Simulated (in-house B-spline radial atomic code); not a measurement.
**Mt³⁺: binding energies from hole states**

Aim: binding energies of the shells of Mt³⁺, from runs with electrons taken out, set against the orbital energies of the parent.

Program: in-house B-spline radial atomic code version 1. Level of theory: Dirac-Hartree-Fock, average of configuration, Fermi nucleus, basis-set limit. These are calculated values, not measurements, unless marked.

### 1 What is computed

```
element       : meitnerium (Z = 109)
charge        : +3
electrons     : 106
configuration : [Rn] 5f14 6d5 7s1
Hamiltonian   : Dirac-Coulomb
nucleus       : Fermi, rms radius 6.020 fm
```

The outer shells:

[Rn] 5f14 6d5 7s1
```
[Rn] core
5f [↑↓][↑↓][↑↓][↑↓][↑↓][↑↓][↑↓]
6d [↑ ][↑ ][↑ ][↑ ][↑ ]
7s [↑ ]
```

The boxes draw the filling by Hund's rule, which heavy ions in jj coupling don't follow; these runs average over all states of the configuration.

The configuration is taken from the isoelectronic series, and need not be the lowest at this charge.

Settings of the run:

```ini
Z = 109
electrons = 106.0
configuration = [Rn] 5f14 6d5 7s1
hamiltonian = dirac
method = hf
spin_polarised = False
nucleus = fermi
rms_radius = 6.019619753085271
mass_number = 277
atomic_mass = 277.153525
speed_of_light = 137.035999084
```

The reference is known from an earlier run: -43923.623293 hartree in all. Up to eight levels, counted from the top:

```
orbital  occupation  energy (eV)  <r> (bohr)
  6s1/2           2      -161.70       1.011
  6p1/2           2      -122.90       1.083
  5f5/2           6      -98.868      0.7630
  5f7/2           8      -93.727      0.7816
  6p3/2           4      -86.235       1.310
  6d3/2           2      -42.563       1.682
  6d5/2           3      -40.094       1.775
  7s1/2           1      -37.823       2.357
```

### 2 The 3d3/2 hole

In configurations, a minus sign after the shell means j = l − 1/2 and a plus sign j = l + 1/2; the count of electrons follows.

The settings differ from step 1 so:

```diff
@@ -1,4 +1,4 @@
 Z = 109
-electrons = 106.0
-configuration = [Rn] 5f14 6d5 7s1
+electrons = 105.0
+configuration = 1s2 2s2 2p6 3s2 3p6 3d-3 3d+6 4s2 4p6 4d10 4f14 5s2 5p6 5d10 5f14 6s2 6p6 6d5 7s1
 hamiltonian = dirac
```

Main fields of the result record, rounded:

```text
status: converged
scf [iteration, energy, orbital gradient]:
  - [1, -43687.7138992, 3.57]
  - [2, -43694.9733707, 0.319]
  - [3, -43696.656198, 0.101]
  - [4, -43696.7210584, 0.0437]
  - [5, -43696.7283764, 0.0102]
  - [6, -43696.7290078, 0.00149]
  - [7, -43696.7290324, 0.000696]
  - [8, -43696.7290427, 5.45e-05]
  - [9, -43696.7290427, 1.43e-06]
  - [10, -43696.7290427, 3.22e-07]
energy [hartree]: {"total": -43696.7290427, "kinetic": 60554.2474051, "nuclear": -119057.367814, "coulomb": 15432.3274334, "exact_exchange": -625.936067078}
breit [hartree]: {"gaunt": 78.91407, "retardation": -8.04864, "frequency_dependence": -2.262266}
qed [hartree]: {"self_energy": 75.01619, "uehling": -25.35882, "wichmann_kroll": 1.57672}
recoil [hartree]: 0.04388837
total_with_corrections [hartree]: -43576.847903
orbitals [hartree, bohr; first row names the columns]:
  - ["name", "occ", "eps", "<r>"]
  - ["1s1/2", 2.0, -6579.0013, 0.010342]
  - ["2s1/2", 2.0, -1333.3456, 0.042423]
  - ["2p1/2", 2.0, -1294.7154, 0.033234]
  - ["2p3/2", 4.0, -952.90601, 0.046041]
  - ["3s1/2", 2.0, -361.83938, 0.11174]
  - ["3p1/2", 2.0, -343.43848, 0.10366]
  - ["3p3/2", 4.0, -260.66511, 0.12625]
  - ["3d3/2", 3.0, -233.34663, 0.10833]
  - ["3d5/2", 6.0, -218.7463, 0.11404]
  - ["4s1/2", 2.0, -105.60587, 0.23933]
  - ["4p1/2", 2.0, -96.873957, 0.23513]
  - ["4p3/2", 4.0, -73.015106, 0.2757]
  - ["4d3/2", 4.0, -59.450559, 0.26685]
  - ["4d5/2", 6.0, -55.525648, 0.2782]
  - ["4f5/2", 6.0, -37.686599, 0.25734]
  - ["4f7/2", 8.0, -36.622278, 0.26208]
  - ["5s1/2", 2.0, -28.795005, 0.47818]
  - ["5p1/2", 2.0, -24.883771, 0.4875]
  - ["5p3/2", 4.0, -18.225287, 0.56731]
  - ["5d3/2", 4.0, -12.433851, 0.60361]
  - ["5d5/2", 6.0, -11.458893, 0.6282]
  - ["5f5/2", 6.0, -4.530978, 0.73773]
  - ["5f7/2", 8.0, -4.3444249, 0.75347]
  - ["6s1/2", 2.0, -6.6818995, 0.99372]
  - ["6p1/2", 2.0, -5.2239623, 1.0606]
  - ["6p3/2", 4.0, -3.8037236, 1.2729]
  - ["6d3/2", 2.0, -2.1130263, 1.5822]
  - ["6d5/2", 3.0, -2.0062081, 1.6619]
  - ["7s1/2", 1.0, -1.8211642, 2.2182]
sum_r [bohr^k]: {"-1": 1092.942, "1": 51.1371, "2": 51.17088}
energy_minus_base [hartree]: 226.89425
energy_minus_base_with_corrections [hartree]: 226.28911
```

Wall time 2.9 s (1 thread, shared host).

energy_minus_base is the energy less that of the reference run.

### 3 The 3d5/2 hole

Settings of the run:

```ini
Z = 109
electrons = 105.0
configuration = 1s2 2s2 2p6 3s2 3p6 3d-4 3d+5 4s2 4p6 4d10 4f14 5s2 5p6 5d10 5f14 6s2 6p6 6d5 7s1
hamiltonian = dirac
method = hf
spin_polarised = False
nucleus = fermi
rms_radius = 6.019619753085271
mass_number = 277
atomic_mass = 277.153525
speed_of_light = 137.035999084
```

Main fields:

```text
status: converged
scf [iteration, energy, orbital gradient]:
  - [1, -43702.0422907, 3.59]
  - [2, -43709.4711569, 0.318]
  - [3, -43711.1321216, 0.0999]
  - [4, -43711.1978306, 0.0436]
  - [5, -43711.2053059, 0.0101]
  - [6, -43711.2059507, 0.00149]
  - [7, -43711.2059749, 0.000699]
  - [8, -43711.2059852, 5.37e-05]
  - [9, -43711.2059852, 1.39e-06]
  - [10, -43711.2059852, 3.1e-07]
energy [hartree]: {"total": -43711.2059852, "kinetic": 60598.8115336, "nuclear": -119124.470053, "coulomb": 15440.8590814, "exact_exchange": -626.406547577}
breit [hartree]: {"gaunt": 79.1238, "retardation": -8.052682, "frequency_dependence": -2.251786}
qed [hartree]: {"self_energy": 74.98251, "uehling": -25.35724, "wichmann_kroll": 1.576629}
recoil [hartree]: 0.04384169
total_with_corrections [hartree]: -43591.140913
orbitals [hartree, bohr; first row names the columns]:
  - ["name", "occ", "eps", "<r>"]
  - ["1s1/2", 2.0, -6578.3725, 0.010342]
  - ["2s1/2", 2.0, -1332.8497, 0.042427]
  - ["2p1/2", 2.0, -1294.4147, 0.033247]
  - ["2p3/2", 4.0, -952.23593, 0.04604]
  - ["3s1/2", 2.0, -361.68176, 0.11176]
  - ["3p1/2", 2.0, -343.85084, 0.10367]
  - ["3p3/2", 4.0, -260.31218, 0.12632]
  - ["3d3/2", 4.0, -233.28588, 0.10784]
  - ["3d5/2", 5.0, -218.51945, 0.11464]
  - ["4s1/2", 2.0, -105.58065, 0.23938]
  - ["4p1/2", 2.0, -96.893056, 0.23513]
  - ["4p3/2", 4.0, -72.978904, 0.27578]
  - ["4d3/2", 4.0, -59.523936, 0.26714]
  - ["4d5/2", 6.0, -55.447623, 0.27796]
  - ["4f5/2", 6.0, -37.800897, 0.25694]
  - ["4f7/2", 8.0, -36.535327, 0.26249]
  - ["5s1/2", 2.0, -28.790898, 0.47824]
  - ["5p1/2", 2.0, -24.889833, 0.48749]
  - ["5p3/2", 4.0, -18.217758, 0.56745]
  - ["5d3/2", 4.0, -12.45084, 0.60331]
  - ["5d5/2", 6.0, -11.443578, 0.62862]
  - ["5f5/2", 6.0, -4.5506616, 0.73634]
  - ["5f7/2", 8.0, -4.3322138, 0.75459]
  - ["6s1/2", 2.0, -6.6815787, 0.99379]
  - ["6p1/2", 2.0, -5.2250353, 1.0605]
  - ["6p3/2", 4.0, -3.8027935, 1.2732]
  - ["6d3/2", 2.0, -2.1150514, 1.5811]
  - ["6d5/2", 3.0, -2.004628, 1.663]
  - ["7s1/2", 1.0, -1.8211834, 2.2183]
sum_r [bohr^k]: {"-1": 1093.557, "1": 51.13877, "2": 51.183}
energy_minus_base [hartree]: 212.417308
energy_minus_base_with_corrections [hartree]: 211.9961
```

It took 2.9 s on 1 thread, shared host.

### 4 The 4s hole

Settings of the run:

```ini
Z = 109
electrons = 105.0
configuration = 1s2 2s2 2p6 3s2 3p6 3d10 4s1 4p6 4d10 4f14 5s2 5p6 5d10 5f14 6s2 6p6 6d5 7s1
hamiltonian = dirac
method = hf
spin_polarised = False
nucleus = fermi
rms_radius = 6.019619753085271
mass_number = 277
atomic_mass = 277.153525
speed_of_light = 137.035999084
```

Main fields:

```text
status: converged
scf [iteration, energy, orbital gradient]:
  - [1, -43811.0887394, 3.57]
  - [2, -43819.8703727, 0.359]
  - [3, -43821.2259176, 0.113]
  - [4, -43821.3020711, 0.0483]
  - [5, -43821.3115022, 0.0215]
  - [6, -43821.3123495, 0.00169]
  - [7, -43821.3123627, 0.00229]
  - [8, -43821.3123774, 0.000723]
  - [9, -43821.3123775, 0.000154]
  - [10, -43821.3123775, 9.45e-06]
  - [11, -43821.3123775, 2.95e-07]
energy [hartree]: {"total": -43821.3123775, "kinetic": 60601.211773, "nuclear": -119316.493463, "coulomb": 15523.9642756, "exact_exchange": -629.994963454}
breit [hartree]: {"gaunt": 79.36785, "retardation": -8.097772, "frequency_dependence": -2.264559}
qed [hartree]: {"self_energy": 74.63556, "uehling": -25.22305, "wichmann_kroll": 1.569003}
recoil [hartree]: 0.04334588
total_with_corrections [hartree]: -43701.282001
orbitals [hartree, bohr; first row names the columns]:
  - ["name", "occ", "eps", "<r>"]
  - ["1s1/2", 2.0, -6575.4779, 0.010342]
  - ["2s1/2", 2.0, -1329.5173, 0.042438]
  - ["2p1/2", 2.0, -1291.1167, 0.033247]
  - ["2p3/2", 4.0, -949.1214, 0.046061]
  - ["3s1/2", 2.0, -359.59937, 0.11206]
  - ["3p1/2", 2.0, -341.57644, 0.1039]
  - ["3p3/2", 4.0, -258.75795, 0.12661]
  - ["3d3/2", 4.0, -230.98924, 0.10824]
  - ["3d5/2", 6.0, -216.42261, 0.11452]
  - ["4s1/2", 1.0, -105.16516, 0.24149]
  - ["4p1/2", 2.0, -96.067498, 0.23604]
  - ["4p3/2", 4.0, -72.408024, 0.27699]
  - ["4d3/2", 4.0, -59.046495, 0.26853]
  - ["4d5/2", 6.0, -55.07392, 0.27971]
  - ["4f5/2", 6.0, -37.402452, 0.25896]
  - ["4f7/2", 8.0, -36.254334, 0.26414]
  - ["5s1/2", 2.0, -28.684861, 0.47898]
  - ["5p1/2", 2.0, -24.822929, 0.48866]
  - ["5p3/2", 4.0, -18.169357, 0.56871]
  - ["5d3/2", 4.0, -12.406851, 0.60512]
  - ["5d5/2", 6.0, -11.415967, 0.63018]
  - ["5f5/2", 6.0, -4.5336135, 0.7392]
  - ["5f7/2", 8.0, -4.3315516, 0.75623]
  - ["6s1/2", 2.0, -6.6688348, 0.99563]
  - ["6p1/2", 2.0, -5.220099, 1.0619]
  - ["6p3/2", 4.0, -3.7980409, 1.275]
  - ["6d3/2", 2.0, -2.1118523, 1.5839]
  - ["6d5/2", 3.0, -2.003002, 1.6651]
  - ["7s1/2", 1.0, -1.8735582, 2.2191]
sum_r [bohr^k]: {"-1": 1095.315, "1": 51.14953, "2": 51.33671}
energy_minus_base [hartree]: 102.310916
energy_minus_base_with_corrections [hartree]: 101.855012
```

It took 3.1 s on 1 thread, shared host.

Radial density 4πr²n(r) and radial functions P(r) = rR(r):

```
r (bohr)      4πr²n    4s1/2    6d5/2    7s1/2
 0.00141      86.35   0.5877   0.0000   0.0538
 0.00222      126.8   0.6777   0.0001   0.0620
 0.00349      167.6   0.7077   0.0005   0.0646
 0.00550      191.2   0.6033   0.0016   0.0548
 0.00865      181.7   0.2745   0.0052   0.0242
  0.0136      161.9  -0.3048   0.0162  -0.0291
  0.0214      187.4  -0.9055   0.0457  -0.0832
  0.0337      218.6  -0.8747   0.1092  -0.0761
  0.0530      182.9   0.3225   0.1974   0.0387
  0.0835      215.7   1.4688   0.2043   0.1266
   0.131      173.9   0.0479  -0.0329  -0.0491
   0.207      166.9  -2.3017  -0.3024  -0.1462
   0.325      97.00  -1.5981   0.0267   0.2577
   0.512      71.05  -0.2548   0.4546   0.0845
   0.805      40.26  -0.0181  -0.1297  -0.4497
    1.27      15.44   0.0055  -0.8560   0.1818
    1.99      4.122   0.0189  -0.7076   0.8132
    3.14     0.4122   0.0102  -0.2119   0.4487
    4.94   0.004437   0.0013  -0.0171   0.0569
    7.77  9.817e-07   0.0000  -0.0002   0.0009
```

On the record's full grid the radial density has clear maxima near r = 0.0055, 0.034, 0.084, 0.21 bohr.

X-ray form factor of the spherical density:

```
sinθ/λ (1/Å)  f (electrons)
           0        105.000
         0.1        101.448
         0.2         92.970
         0.3         83.269
         0.4         74.346
         0.6         60.159
         0.8         50.058
           1         42.823
         1.4         33.315
         1.8         26.697
         2.5         18.387
           4         11.542
           6          7.005
```

(Continued in part 2 of 2.)
